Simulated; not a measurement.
# Sn2GeP4: from a guess to a relaxed structure, part 3 of 3

Where does this trial cell of Sn2GeP4 go when cell and atoms are let free?

DFT PBE, scalar-relativistic, plane waves, PAW. The steps go on from the part before.

**5. Relaxing again on a mesh for the new cell**

input.yaml

```yaml
crystal:
  lattice:
    - [4.9651076736, 0.0, 0.0]
    - [-2.4825538368, 4.2999093778, 0.0]
    - [0.0, 0.0, 8.7071535989]
  atoms:
    - { symbol: Sn, position: [0.0, 0.0, 0.2976217581] }
    - { symbol: Sn, position: [0.0, 0.0, 0.7023782419] }
    - { symbol: Ge, position: [0.0, 0.0, 0.0] }
    - { symbol: P, position: [0.3333333333, 0.6666666667, 0.8747240321] }
    - { symbol: P, position: [0.6666666667, 0.3333333333, 0.8747240321] }
    - { symbol: P, position: [0.6666666667, 0.3333333333, 0.1252759679] }
    - { symbol: P, position: [0.3333333333, 0.6666666667, 0.1252759679] }
basis:
  ecutwfc: 420
kpoints:
  mp_grid: { grid: [12, 12, 6] }
hamiltonian:
  xc: pbe
scf:
  occupations: { method: gaussian, width: 0.1 }
output:
  forces: true
  stress: true
  eigenvalues: true
  write_density: true
  write_potential: true
  elf: true
  volumetric_format: npy
relax:
  adjacent_minimum: "off"
  f_tol: 0.01
  max_steps: 80
  cell: { stress_tol: 0.05 }
```

The run is started by

```
dft run input.yaml --threads 1 --pin off --max-ram 2560MiB --backend cpu --events-out ev --progress --plain --runs-dir out
```

Standard output:

```text
Warning: RAYON_NUM_THREADS=1 ignored (pool sized by the plan → 1); use --threads N
Engine: dft, x86_64-unknown-linux-gnu
Pseudopotentials: kind: paw
Pseudopotential: Sn, paw, valence charge 14, recommended cutoff 420 eV (normal), Sn.paw
Pseudopotential: Ge, paw, valence charge 14, recommended cutoff 420 eV (normal), Ge.paw
Pseudopotential: P, paw, valence charge 5, recommended cutoff 420 eV (normal), P.paw
Functional definition: PBE
  parameter kappa = 0.804
  parameter beta = 0.06672455060314922
  exchange = pbe_x(kappa = kappa, mu = beta*pi^2/3)
  correlation = pbe_c(beta = beta)
Crystal: 7 atoms, lattice volume = 185.893 Å³
Basis set: ecut = 420 eV, 3647 PW (Γ), exchange–correlation on 72×72×120 points (8 copies of the dense FFT grid, shifted against one another)
Bands: 38, of which v1, the nominal top of the filled ones, is band 31 counted from 1 (30 counted from 0)
Symmetry: 24 space group operations
Space group: P6/mmm (ITA 191), of the structure as read, at distance tolerance 5.7e-5 Å
k-points: 76 of 864
Non-local potential: Sn, projectors of the file, l = 0: 2, l = 1: 2, l = 2: 2, l = 3: 2
Non-local potential: Ge, projectors of the file, l = 0: 2, l = 1: 2, l = 2: 3, l = 3: 1
Non-local potential: P, projectors of the file, l = 0: 2, l = 1: 2, l = 2: 2
PAW form: soft (Blöchl's): semilocal exchange-correlation on the pseudo side does not see the compensation charge
PAW one-centre angular grid: Sn, 590 points (default); XC on 64 Gauss nodes
PAW one-centre angular grid: Ge, 590 points (default); XC on 64 Gauss nodes
PAW one-centre angular grid: P, 110 points (default); XC on 64 Gauss nodes
Initial density: superposition of atomic densities (neutral atoms: chi_scale 0, normalization atom), corrected by the library's trained network
Initial wavefunctions: pseudopotential atomic-orbital guess
Functional: x = pbe(κ = 0.804, μ = 0.2195149727645171), c = pbe(β = 0.06672455060314922)
SCF iter   1: F=—  HF=-19362.403946 eV  |F-HF|=—  |Δ(HF+E_count)|=         —  Δρ=3.67e-3  dr2=1.00e-1  ethr=1.77e-3  ⟨swp⟩=7.7  Hψ=12935  notcnv=0  defer=1
preconditioner: auto → LDOS  [metal: Δε(μ)=0.016 eV  Ē_g=7.195 eV  σ=0.100 eV  W_gap=0.09  n_scr=36 (ndim 8)  ℏωp=15.4 eV  f_vac=0.124  D(μ)=2.82/eV (n_scr^D=22)  β→1.0]
SCF iter   2: F=—  HF=-19362.389084 eV  |F-HF|=—  |Δ(HF+E_count)|=   1.49e-2  Δρ=1.52e-3  dr2=5.96e-3  ethr=1.62e-4  ⟨swp⟩=3.0  Hψ=5905  notcnv=0  defer=51
SCF iter   3: F=—  HF=-19362.388927 eV  |F-HF|=—  |Δ(HF+E_count)|=   1.57e-4  Δρ=8.09e-4  dr2=3.33e-3  ethr=9.62e-6  ⟨swp⟩=2.2  Hψ=4848  notcnv=0  defer=51
SCF iter   4: F=—  HF=-19362.388229 eV  |F-HF|=—  |Δ(HF+E_count)|=   6.98e-4  Δρ=2.80e-4  dr2=4.70e-4  ethr=5.37e-6  ⟨swp⟩=2.0  Hψ=4702  notcnv=0  defer=51
SCF iter   5: F=—  HF=-19362.388147 eV  |F-HF|=—  |Δ(HF+E_count)|=   8.22e-5  Δρ=7.86e-5  dr2=6.90e-5  ethr=7.58e-7  ⟨swp⟩=2.0  Hψ=4713  notcnv=0  defer=51
SCF iter   6: F=—  HF=-19362.388129 eV  |F-HF|=—  |Δ(HF+E_count)|=   1.74e-5  Δρ=2.34e-5  dr2=2.90e-6  ethr=1.11e-7  ⟨swp⟩=2.5  Hψ=4587  notcnv=0  defer=49
SCF iter   7: F=—  HF=-19362.388129 eV  |F-HF|=—  |Δ(HF+E_count)|=   2.33e-7  Δρ=9.10e-6  dr2=3.43e-7  ethr=4.69e-9  ⟨swp⟩=2.2  Hψ=5294  notcnv=0  defer=49
SCF iter   8: F=-19362.388130 eV  HF=-19362.388129 eV  |F-HF|=4.06e-8  |Δ(HF+E_count)|=   1.13e-7  Δρ=3.67e-6  dr2=3.45e-8  ethr=1.61e-10  ⟨swp⟩=17.2  Hψ=24613  notcnv=0
SCF 1 converged in 8 iterations: F = -19362.388130 eV  dr2 = 3.45e-8
relax step   1: F+E_penalty+E_count = -19362.38812954 eV  Δ(F+E_penalty+E_count) = +0.000e0 eV  max|allowed force component| = 7.286e-3 eV/Å  Δτ_max = 0.0000 Å  P = +0.010 GPa  Ω = 185.893 Å³  (8 SCF iters, dr2 threshold 1.00e-7 eV, accepted)
Initial density: handed on by an earlier stage of this run
Initial wavefunctions: pseudopotential atomic-orbital guess (no wavefunctions were taken with the density)
iter 1 solved again at ethr=3.52e-7 eV; its pass at ethr=3.10e-3 eV (dr2=2.18e-4 eV) is discarded
SCF iter   1: F=—  HF=-19362.388141 eV  |F-HF|=—  |Δ(HF+E_count)|=         —  Δρ=5.17e-6  dr2=4.56e-8  ethr=3.52e-7  ⟨swp⟩=4.2  Hψ=20904  notcnv=0
eigensolver tolerance schedule: the retry pair's looser diagonalisation over-reported the residual by 4781.97 of it (diagonalisation noise at 1.19 of the residual, at the tolerance the schedule requests for it); recorded, not acted on — ethr = c·dr2/N_el stays at c = 1.0e-1
preconditioner: auto → LDOS  [metal: Δε(μ)=0.013 eV  Ē_g=7.166 eV  σ=0.100 eV  W_gap=0.07  n_scr=36 (ndim 8)  ℏωp=15.4 eV  f_vac=0.129  D(μ)=2.80/eV (n_scr^D=22)  β→1.0]
SCF iter   2: F=—  HF=-19362.388130 eV  |F-HF|=—  |Δ(HF+E_count)|=   1.15e-5  Δρ=5.91e-6  dr2=5.57e-8  ethr=7.36e-11  ⟨swp⟩=3.7  Hψ=7855  notcnv=0
SCF iter   3: F=—  HF=-19362.388130 eV  |F-HF|=—  |Δ(HF+E_count)|=   3.40e-8  Δρ=1.30e-6  dr2=5.82e-9  ethr=7.36e-11  ⟨swp⟩=2.0  Hψ=5291  notcnv=0
SCF iter   4: F=—  HF=-19362.388130 eV  |F-HF|=—  |Δ(HF+E_count)|=   6.56e-9  Δρ=1.31e-6  dr2=3.71e-9  ethr=9.38e-12  ⟨swp⟩=2.3  Hψ=5356  notcnv=0
SCF iter   5: F=—  HF=-19362.388130 eV  |F-HF|=—  |Δ(HF+E_count)|=   1.17e-9  Δρ=5.31e-7  dr2=3.22e-10  ethr=5.98e-12  ⟨swp⟩=2.0  Hψ=5357  notcnv=0
SCF iter   6: F=-19362.388130 eV  HF=-19362.388130 eV  |F-HF|=2.18e-11  |Δ(HF+E_count)|=  1.75e-10  Δρ=7.77e-8  dr2=3.70e-11  ethr=1.00e-12  ⟨swp⟩=8.4  Hψ=18591  notcnv=0
SCF 2 converged in 6 iterations: F = -19362.388130 eV  dr2 = 3.70e-11
relax step   2: F+E_penalty+E_count = -19362.38812956 eV  Δ(F+E_penalty+E_count) = -1.621e-8 eV  max|allowed force component| = 7.286e-3 eV/Å  Δτ_max = 0.0000 Å  P = +0.010 GPa  Ω = 185.893 Å³  stress off target by 2.12e-2 GPa  SCF on the basis re-selected at this cell (its energy is not comparable with the rows above)  (6 SCF iters)
basis re-selected at this cell: Δ(F+E_penalty+E_count) = -1.621e-8 eV, ΔP = -0.000 GPa vs the last step (what re-selecting the basis moved, of the pressure what is left beyond the Pulay correction that the steps carried, after the strain that the cell walked since its last selection, with what the two solves' SCF thresholds leave and, on support functions, any second-order correction that the steps lacked; it is no measure of the basis error at this ecutwfc). This SCF's stress stands 2.12e-2 GPa from its target on what of the cell is left free (relax.cell.stress_tol is 5.00e-2 GPa) and its largest allowed force component is 7.29e-3 eV/Å (relax.f_tol is 1.00e-2 eV/Å): within both
SCF converged after 6 iterations
Free energy (F): -19362.388130 eV
Harris-Foulkes:  -19362.388130 eV  (|F-HF|=2.18e-11)
Internal energy: -19362.374126 eV  (E = F + TS)
E sigma→0 (E₀):  -19362.381128 eV
Entropy (-TS):   -0.014003 eV (-2.000 meV/atom)
Fermi energy:    6.848719 eV
--- Per-component energies (eV) ---
  E_band       = -448.469877
  E_kinetic    = 753.560208
  E_local      = -6547.240187  (includes V_loc(G=0)·N_el)
  E_nonlocal   = 484.785662
  E_hartree    = 3196.065123
  E_xc         = -1082.862008
  E_vxc        = -494.090297  (∫ρ·V_xc dr)
  E_paw        = -12560.429621  (= ΣΔE_a)
  E_vpaw       = -1037.615464  (= ΣTr[D̂ρ^β])
  E_aug_tail   = 0.000316  (compensation charges beyond the density's cutoff)
  E_ewald      = -3606.253620
  E_smearing   = -0.014003  (= −TS)
  E_closure    = 0.000000  (closes the sum)
  Σ components = -19362.388130   (vs F -19362.388130, Δ=0.00e0)
--- Forces (eV/Å), atoms counted from 1 ---
  atom   1  Sn     0.00000000     0.00000000     0.00260144
  atom   2  Sn    -0.00000000    -0.00000000    -0.00260144
  atom   3  Ge    -0.00000000    -0.00000000     0.00000000
  atom   4  P      0.00000000     0.00000000    -0.00728623
  atom   5  P      0.00000000    -0.00000000    -0.00728623
  atom   6  P      0.00000000    -0.00000000     0.00728623
  atom   7  P      0.00000000     0.00000000     0.00728623
  max |Σ_I F_I| component: 8.33e-17 eV/Å
--- Stress (GPa, compression-positive) ---
        0.021186       0.000000      -0.000000
        0.000000       0.021186      -0.000000
       -0.000000      -0.000000      -0.013137
  P = ⅓ Tr σ = 0.0097 GPa (0.097 kbar)
--- Band table (eV; the first three rows and the last of 76) ---
  k-point 0: bands = ["-18.2228", "-18.2228", "-18.1607", "-18.1415", "-18.1415", "-15.1996", "-15.1996", "-15.1986", "-15.1983", "-15.1983", "-15.1721", "-15.1721", "-15.1680", "-15.1549", "-15.1549", "-7.5253", "-4.1564", "-3.6184", "-1.5479", "-0.0834", "0.5276", "1.0882", "1.9789", "1.9789", "2.8708", "2.8708", "3.2183", "4.6494", "4.6494", "4.9125", "5.3475", "5.7012", "5.7012", "7.9974", "7.9990", "7.9990", "9.8948", "11.2366"]
  k-point 1: bands = ["-18.2228", "-18.2228", "-18.1606", "-18.1415", "-18.1415", "-15.2033", "-15.1996", "-15.1996", "-15.1983", "-15.1983", "-15.1714", "-15.1714", "-15.1634", "-15.1556", "-15.1556", "-7.5246", "-4.1702", "-3.6183", "-1.5008", "-0.0464", "0.5270", "0.9511", "1.9791", "1.9791", "2.8758", "2.8758", "3.3668", "4.6479", "4.6479", "4.9158", "5.1381", "5.6534", "5.6534", "8.1391", "8.1391", "8.2530", "9.7527", "10.9848"]
  k-point 2: bands = ["-18.2228", "-18.2228", "-18.1606", "-18.1415", "-18.1415", "-15.2103", "-15.1996", "-15.1996", "-15.1983", "-15.1983", "-15.1696", "-15.1696", "-15.1574", "-15.1574", "-15.1565", "-7.5230", "-4.1968", "-3.6183", "-1.4042", "0.0777", "0.5259", "0.6431", "1.9796", "1.9796", "2.8858", "2.8858", "3.7179", "4.6451", "4.6451", "4.7055", "4.9225", "5.5659", "5.5659", "8.4614", "8.4614", "8.5462", "9.9473", "10.5053"]
  k-point 75: bands = ["-18.2226", "-18.2226", "-18.1600", "-18.1418", "-18.1418", "-15.2119", "-15.1985", "-15.1985", "-15.1973", "-15.1973", "-15.1695", "-15.1695", "-15.1597", "-15.1597", "-15.1522", "-5.7283", "-5.7283", "-3.6690", "-2.0552", "-2.0552", "-1.4525", "1.6290", "2.5200", "2.5200", "3.0886", "3.4185", "3.7191", "3.7191", "5.8837", "5.8837", "6.3453", "7.4683", "7.4683", "8.1750", "8.9198", "8.9198", "10.1041", "10.1041"]
--- Relaxed structure (1 steps of the walk, 1 accepted, 1 SCFs on fresh bases) ---
  F+E_penalty+E_count = -19362.38812956 eV   max|allowed force component| = 7.286e-3 eV/Å   (the final SCF, on the basis selected at the relaxed cell)
  cell:  # Å, volume = 185.8935 Å³
    - [4.965107673563827, 0.0, 0.0]
    - [-2.4825538367819133, 4.2999093778313275, 0.0]
    - [0.0, 0.0, 8.7071535989]
  atoms:
    - { symbol: Sn, position: [0.0, 0.0, 0.2976217581] }
    - { symbol: Sn, position: [0.0, 0.0, 0.7023782419] }
    - { symbol: Ge, position: [0.0, 0.0, 0.0] }
    - { symbol: P, position: [0.3333333333333333, 0.6666666666666666, 0.8747240321] }
    - { symbol: P, position: [0.6666666666666666, 0.3333333333333333, 0.8747240321] }
    - { symbol: P, position: [0.6666666666666666, 0.3333333333333333, 0.1252759679] }
    - { symbol: P, position: [0.3333333333333333, 0.6666666666666666, 0.1252759679] }
```

Wall time 2.7 min (1 thread of AMD EPYC (Zen 3), shared host); peak memory 0.73 GiB.

Relaxation path:

| step | energy from step 1 (eV/cell) | largest force component (eV/Å) | pressure (GPa) | volume (Å³) |
| --- | --- | --- | --- | --- |
| 1 | 0.0000 | 0.0073 | 0.01 | 185.89 |
| 2 | 0.0000 | 0.0073 | 0.01 | 185.89 |

Step 1 is the start. Step 2 repeats the geometry before it on a plane-wave basis chosen anew for that cell, so its energy need not be comparable with the rows above.

|  | before | after | change |
| --- | --- | --- | --- |
| a (Å) | 4.965 | 4.965 | 0.0 % |
| b (Å) | 4.965 | 4.965 | 0.0 % |
| c (Å) | 8.707 | 8.707 | 0.0 % |
| volume (Å³/atom) | 26.56 | 26.56 | 0.0 % |
| shortest distance (Å) | 2.182 | 2.182 | 0.0 % |
| space group (0.01 Å) | P6/mmm | P6/mmm | same |

The run keeps the 24 symmetry operations of the start, so it could not have lowered the symmetry.

Density in a lattice plane of the grid's cell (edges 4.97 and 8.71 Å, at 0.000 of the third edge), which holds Sn and Ge.

Ten even steps from '0' (0.01 e/Å³) to '9' (56.34 e/Å³):
```
10000000000000
00000000000000
00000000000000
00000000000000
10000000000000
21000000000001
10000000000000
00000000000000
00000000000000
00000000000000
00000000000000
00000000000000
10000000000000
21000000000001
10000000000000
00000000000000
00000000000000
00000000000000
10000000000000
92000000000002
```
Columns run along the first of these edges and rows up along the second, over one cell in 14 and 20 even steps from the bottom left corner. Atoms in the plane (fractional): Sn at (0.00, 0.30), Sn at (0.00, 0.70), Ge at (0.00, 0.00).

ELF in the same plane.

Ten even steps from '0' (0.00) to '9' (0.54):
```
14763233323674
99853456543589
99743466643479
55543344433455
02554222224552
00466211126640
12678310138762
77898300038987
88864100014688
44321000001234
88864100014688
77898300038987
12678310138762
00466211126640
02554222224552
55543344433455
99743466643479
99853456543589
14763233323674
50553111113550
```
Columns run along the first of these edges and rows up along the second, over one cell in 14 and 20 even steps from the bottom left corner. Atoms in the plane (fractional): Sn at (0.00, 0.30), Sn at (0.00, 0.70), Ge at (0.00, 0.00).

Both are smooth fields of the valence electrons: close to the nuclei they are not physical.

Outside the cores ELF peaks at 0.88 in the shell around P, 0.8 Å from P; 0.85 on the P–P line, 1.1 Å from P; 0.63 on the Ge–Sn line, 1.2 Å from Ge.

**6. Results**

What follows sums up all 3 parts. Changes of volume or cell count from the first structure of part 1.

| quantity | value |
| --- | --- |
| symmetry at the end (tolerance 0.05 Å) | space group P6/mmm (No. 191) |
| conventional cell | a = 4.965 Å, b = 4.965 Å, c = 8.707 Å, α = 90.00°, β = 90.00°, γ = 120.00° |
| volume | 26.56 Å³/atom |
| energy over the elements, grey Sn, black P | +0.53 eV/atom |
| gap on the mesh | none (metal) |

**Reading.** The space group P6/mmm (No. 191) is kept, and the volume per atom grows by 19.6 % from the first guess. With a positive formation energy it can't be a ground state. No finished test with a distortion of lower symmetry is shown, so the end may be a saddle point. Where forces pass 15 eV/Å atoms stand far too close, the PAW spheres overlap strongly and those numbers are rough.
